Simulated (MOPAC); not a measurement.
**CH7BFNSn (SMILES FBN[CH2][SnH3]) at PM6-DH2 (COSMO methanol)**

What is the vertical singlet–triplet gap of CH7BFNSn at PM6-DH2 (COSMO methanol)? 

The calculation is run with MOPAC 23.2.5.

4 further runs of the same task are left out: 2 that didn't finish, 2 set aside as unsound or not needed.

## (1) The system as given

The species is CH7BFNSn (12 atoms), meant as a singlet with charge 0. As SMILES, `FBN[CH2][SnH3]`. Geometry: a rough force-field guess. This is one conformer, not always the lowest.

Bond lengths: F1–B2 1.391 Å, B2–N3 1.515 Å, N3–C4 1.457 Å, C4–Sn5 2.127 Å, B2–H6 1.196 Å, N3–H7 1.108 Å, C4–H8 1.106 Å, C4–H9 1.163 Å, Sn5–H10 1.710 Å, Sn5–H11 1.753 Å, Sn5–H12 1.740 Å. Some angles: F1–B2–N3 117.8°, B2–N3–C4 112.6°, N3–C4–Sn5 111.8°, F1–B2–H6 120.5°, N3–B2–H6 121.5°, B2–N3–H7 106.3°, C4–N3–H7 103.4°, N3–C4–H8 113.5°, N3–C4–H9 103.2°, Sn5–C4–H8 110.9°.

## (2) The charge distribution at PM6-DH2 (COSMO methanol)

mol.sdf

```

     RDKit          3D

 12 11  0  0  0  0  0  0  0  0999 V2000
   -2.4379    1.2384    1.4277 F   0  0  0  0  0  0  0  0  0  0  0  0
   -1.0646    1.2297    1.6477 B   0  0  0  0  0  0  0  0  0  0  0  0
   -0.2530    0.1192    1.0117 N   0  0  0  0  0  0  0  0  0  0  0  0
   -0.1441    0.2630   -0.4344 C   0  0  0  0  0  0  0  0  0  0  0  0
    0.9454   -1.3414   -1.3091 Sn  0  0  0  0  0  4  0  0  0  0  0  0
   -0.5607    2.0347    2.3743 H   0  0  0  0  0  0  0  0  0  0  0  0
    0.7887    0.2550    1.3625 H   0  0  0  0  0  0  0  0  0  0  0  0
    0.2683    1.2398   -0.7506 H   0  0  0  0  0  0  0  0  0  0  0  0
   -1.2473    0.1835   -0.7926 H   0  0  0  0  0  0  0  0  0  0  0  0
    0.9439   -1.1746   -3.0112 H   0  0  0  0  0  0  0  0  0  0  0  0
    2.5749   -1.2367   -0.6706 H   0  0  0  0  0  0  0  0  0  0  0  0
    0.2633   -2.8656   -0.8214 H   0  0  0  0  0  0  0  0  0  0  0  0
  2  1  1  0
  3  2  1  0
  4  3  1  0
  5  4  1  0
  6  2  1  0
  7  3  1  0
  8  4  1  0
  9  4  1  0
 10  5  1  0
 11  5  1  0
 12  5  1  0
M  END
$$$$
```

mol.mop

```
SUPER EPS=32.6 1SCF MULLIK ENPART PRTINT PM6-DH2 THREADS=1 AUX(PRECISION=6)


F  -2.43790 1  1.23840 1  1.42770 1
B  -1.06460 1  1.22970 1  1.64770 1
N  -0.25300 1  0.11920 1  1.01170 1
C  -0.14410 1  0.26300 1 -0.43440 1
Sn  0.94540 1 -1.34140 1 -1.30910 1
H  -0.56070 1  2.03470 1  2.37430 1
H   0.78870 1  0.25500 1  1.36250 1
H   0.26830 1  1.23980 1 -0.75060 1
H  -1.24730 1  0.18350 1 -0.79260 1
H   0.94390 1 -1.17460 1 -3.01120 1
H   2.57490 1 -1.23670 1 -0.67060 1
H   0.26330 1 -2.86560 1 -0.82140 1
```

Started as:

```sh
$ obabel mol.sdf -omop -xk "SUPER EPS=32.6 1SCF MULLIK ENPART PRTINT PM6-DH2 THREADS=1 AUX(PRECISION=6)" -O mol.mop
$ mopac mol.mop
```

mol.out:

```text
MOPAC v23.2.5
PM6-DH2 CALCULATION RESULTS
[...]
           Empirical Formula: C H7 N F B Sn  =    12 atoms
      MOLECULAR POINT GROUP   :   C1
[...]
          *                 WARNING                   *
          *                                           *
[...]
          *              END OF WARNING               *
          *                                           *
[...]
     SCF FIELD WAS ACHIEVED
[...]
          FINAL HEAT OF FORMATION =        -46.30531 KCAL/MOL =    -193.74140 KJ/MOL
          VAN DER WAALS AREA      =        146.40 SQUARE ANGSTROMS
          DIELECTRIC ENERGY       =         -0.30431 EV
          COSMO AREA              =        146.40 SQUARE ANGSTROMS
          COSMO VOLUME            =        139.10 CUBIC ANGSTROMS
          IONIZATION POTENTIAL    =          9.281307 EV
          HOMO LUMO ENERGIES (EV) =         -9.281  0.637
          NO. OF FILLED LEVELS    =         15
          MOLECULAR WEIGHT        =        181.5714         POINT GROUP:  C1
[...]
                             CARTESIAN COORDINATES
   1    F       -2.437900000     1.238400000     1.427700000
   2    B       -1.064600000     1.229700000     1.647700000
   3    N       -0.253000000     0.119200000     1.011700000
   4    C       -0.144100000     0.263000000    -0.434400000
   5   Sn        0.945400000    -1.341400000    -1.309100000
   6    H       -0.560700000     2.034700000     2.374300000
   7    H        0.788700000     0.255000000     1.362500000
   8    H        0.268300000     1.239800000    -0.750600000
   9    H       -1.247300000     0.183500000    -0.792600000
  10    H        0.943900000    -1.174600000    -3.011200000
  11    H        2.574900000    -1.236700000    -0.670600000
  12    H        0.263300000    -2.865600000    -0.821400000
[...]
              NET ATOMIC CHARGES AND DIPOLE CONTRIBUTIONS
  ATOM NO.   TYPE          CHARGE      No. of ELECS.   s-Pop       p-Pop
    1          F          -0.340558        7.3406     1.95683     5.38373
    2          B           0.391922        2.6081     1.06638     1.54170
    3          N          -0.511283        5.5113     1.63011     3.88118
    4          C          -0.406363        4.4064     1.11809     3.28828
    5         Sn           0.310621        3.6894     1.32028     2.36910
    6          H           0.051177        0.9488     0.94882
    7          H           0.254378        0.7456     0.74562
    8          H           0.144625        0.8554     0.85537
    9          H           0.167659        0.8323     0.83234
   10          H          -0.015118        1.0151     1.01512
   11          H          -0.029087        1.0291     1.02909
   12          H          -0.017973        1.0180     1.01797
 DIPOLE           X         Y         Z       TOTAL
 POINT-CHG.     3.854    -0.192    -1.351     4.088
 HYBRID        -0.403     0.854    -0.095     0.949
 SUM            3.451     0.662    -1.447     3.800
[...]
 * JOB ENDED NORMALLY *
[...]
```

It took 0.04 s on 1 thread of Arm Neoverse N1, shared host.

Atomic charges (e):

| atom | program's own | Mulliken |
| --- | --- | --- |
| F1 | -0.341 | -0.366 |
| B2 | +0.392 | +0.469 |
| N3 | -0.511 | -0.662 |
| C4 | -0.406 | -0.501 |
| Sn5 | +0.311 | +0.349 |
| H6 | +0.051 | +0.074 |
| H7 | +0.254 | +0.301 |
| H8 | +0.145 | +0.188 |
| H9 | +0.168 | +0.206 |
| H10 | -0.015 | -0.015 |
| H11 | -0.029 | -0.028 |
| H12 | -0.018 | -0.016 |

## (3) The triplet, same level

mol.sdf is that of step 2.

calc.mop

```
UHF MULLIK CHARGE=0 EPS=32.6 ENPART SUPER PRTINT TRIPLET 1SCF PM6-DH2 AUX(PRECISION=6) THREADS=1


F  -2.43790 1  1.23840 1  1.42770 1
B  -1.06460 1  1.22970 1  1.64770 1
N  -0.25300 1  0.11920 1  1.01170 1
C  -0.14410 1  0.26300 1 -0.43440 1
Sn  0.94540 1 -1.34140 1 -1.30910 1
H  -0.56070 1  2.03470 1  2.37430 1
H   0.78870 1  0.25500 1  1.36250 1
H   0.26830 1  1.23980 1 -0.75060 1
H  -1.24730 1  0.18350 1 -0.79260 1
H   0.94390 1 -1.17460 1 -3.01120 1
H   2.57490 1 -1.23670 1 -0.67060 1
H   0.26330 1 -2.86560 1 -0.82140 1
```

Started as:

```sh
$ obabel mol.sdf -omop -xk "UHF MULLIK CHARGE=0 EPS=32.6 ENPART SUPER PRTINT TRIPLET 1SCF PM6-DH2 AUX(PRECISION=6) THREADS=1" -O calc.mop
$ mopac calc.mop
```

calc.out, shortened:

```text
MOPAC v23.2.5
PM6-DH2 CALCULATION RESULTS
[...]
           Empirical Formula: C H7 N F B Sn  =    12 atoms
      MOLECULAR POINT GROUP   :   C1
[...]
          *                 WARNING                   *
          *                                           *
[...]
     SCF FIELD WAS ACHIEVED
[...]
          FINAL HEAT OF FORMATION =         21.33420 KCAL/MOL =      89.26229 KJ/MOL
          VAN DER WAALS AREA      =        146.40 SQUARE ANGSTROMS
          DIELECTRIC ENERGY       =         -0.77855 EV
          COSMO AREA              =        146.40 SQUARE ANGSTROMS
          COSMO VOLUME            =        139.10 CUBIC ANGSTROMS
          IONIZATION POTENTIAL    =          6.537550 EV
          ALPHA SOMO LUMO (EV)    =         -6.538  0.914
          BETA  SOMO LUMO (EV)    =        -10.934 -2.365
          NO. OF ALPHA ELECTRONS  =         16
          NO. OF BETA  ELECTRONS  =         14
          MOLECULAR WEIGHT        =        181.5714         POINT GROUP:  C1
[...]
                             CARTESIAN COORDINATES
   1    F       -2.437900000     1.238400000     1.427700000
   2    B       -1.064600000     1.229700000     1.647700000
[...]
              NET ATOMIC CHARGES AND DIPOLE CONTRIBUTIONS
  ATOM NO.   TYPE          CHARGE      No. of ELECS.   s-Pop       p-Pop
    1          F          -0.276915        7.2769     1.95708     5.31983
    2          B          -0.574283        3.5743     1.11323     2.46105
    3          N           0.136008        4.8640     1.52594     3.33806
    4          C          -0.574682        4.5747     1.14831     3.42637
    5         Sn           0.409187        3.5908     1.30742     2.28339
    6          H           0.182724        0.8173     0.81728
    7          H           0.285058        0.7149     0.71494
    8          H           0.244368        0.7556     0.75563
    9          H           0.213355        0.7866     0.78664
   10          H          -0.006192        1.0062     1.00619
   11          H          -0.024564        1.0246     1.02456
   12          H          -0.014065        1.0141     1.01406
 DIPOLE           X         Y         Z       TOTAL
 POINT-CHG.     7.545    -4.171    -4.677     9.808
 HYBRID        -0.778     0.235     0.038     0.813
 SUM            6.767    -3.936    -4.639     9.099
[...]
                    (S**2)  =    2.009351
[...]
 * JOB ENDED NORMALLY *
[...]
```

Wall time 0.06 s (1 thread of Arm Neoverse N1, shared host).

Atomic charges (e):

| atom | program's own | Mulliken |
| --- | --- | --- |
| F1 | -0.277 | -0.297 |
| B2 | -0.574 | -0.540 |
| N3 | +0.136 | -0.013 |
| C4 | -0.575 | -0.703 |
| Sn5 | +0.409 | +0.458 |
| H6 | +0.183 | +0.238 |
| H7 | +0.285 | +0.336 |
| H8 | +0.244 | +0.299 |
| H9 | +0.213 | +0.261 |
| H10 | -0.006 | -0.004 |
| H11 | -0.025 | -0.023 |
| H12 | -0.014 | -0.013 |

## (4) Outcome

Level: PM6-DH2 (COSMO methanol).

```
                                        quantity           value
                          singlet: dipole moment          3.80 D
                            singlet: HOMO energy        -9.28 eV
                            singlet: LUMO energy         0.64 eV
                          singlet: HOMO–LUMO gap         9.92 eV
                      singlet: heat of formation  -46.3 kcal/mol
                          triplet: dipole moment          9.10 D
             triplet: HOMO energy (over α and β)        -6.54 eV
             triplet: LUMO energy (over α and β)        -2.37 eV
                      triplet: heat of formation   21.3 kcal/mol
                                   triplet: ⟨S²⟩           2.009
vertical energy of the triplet above the singlet        2.933 eV
```

**Reading.** At this shape the triplet lies 2.93 eV (283 kJ/mol) above the singlet.
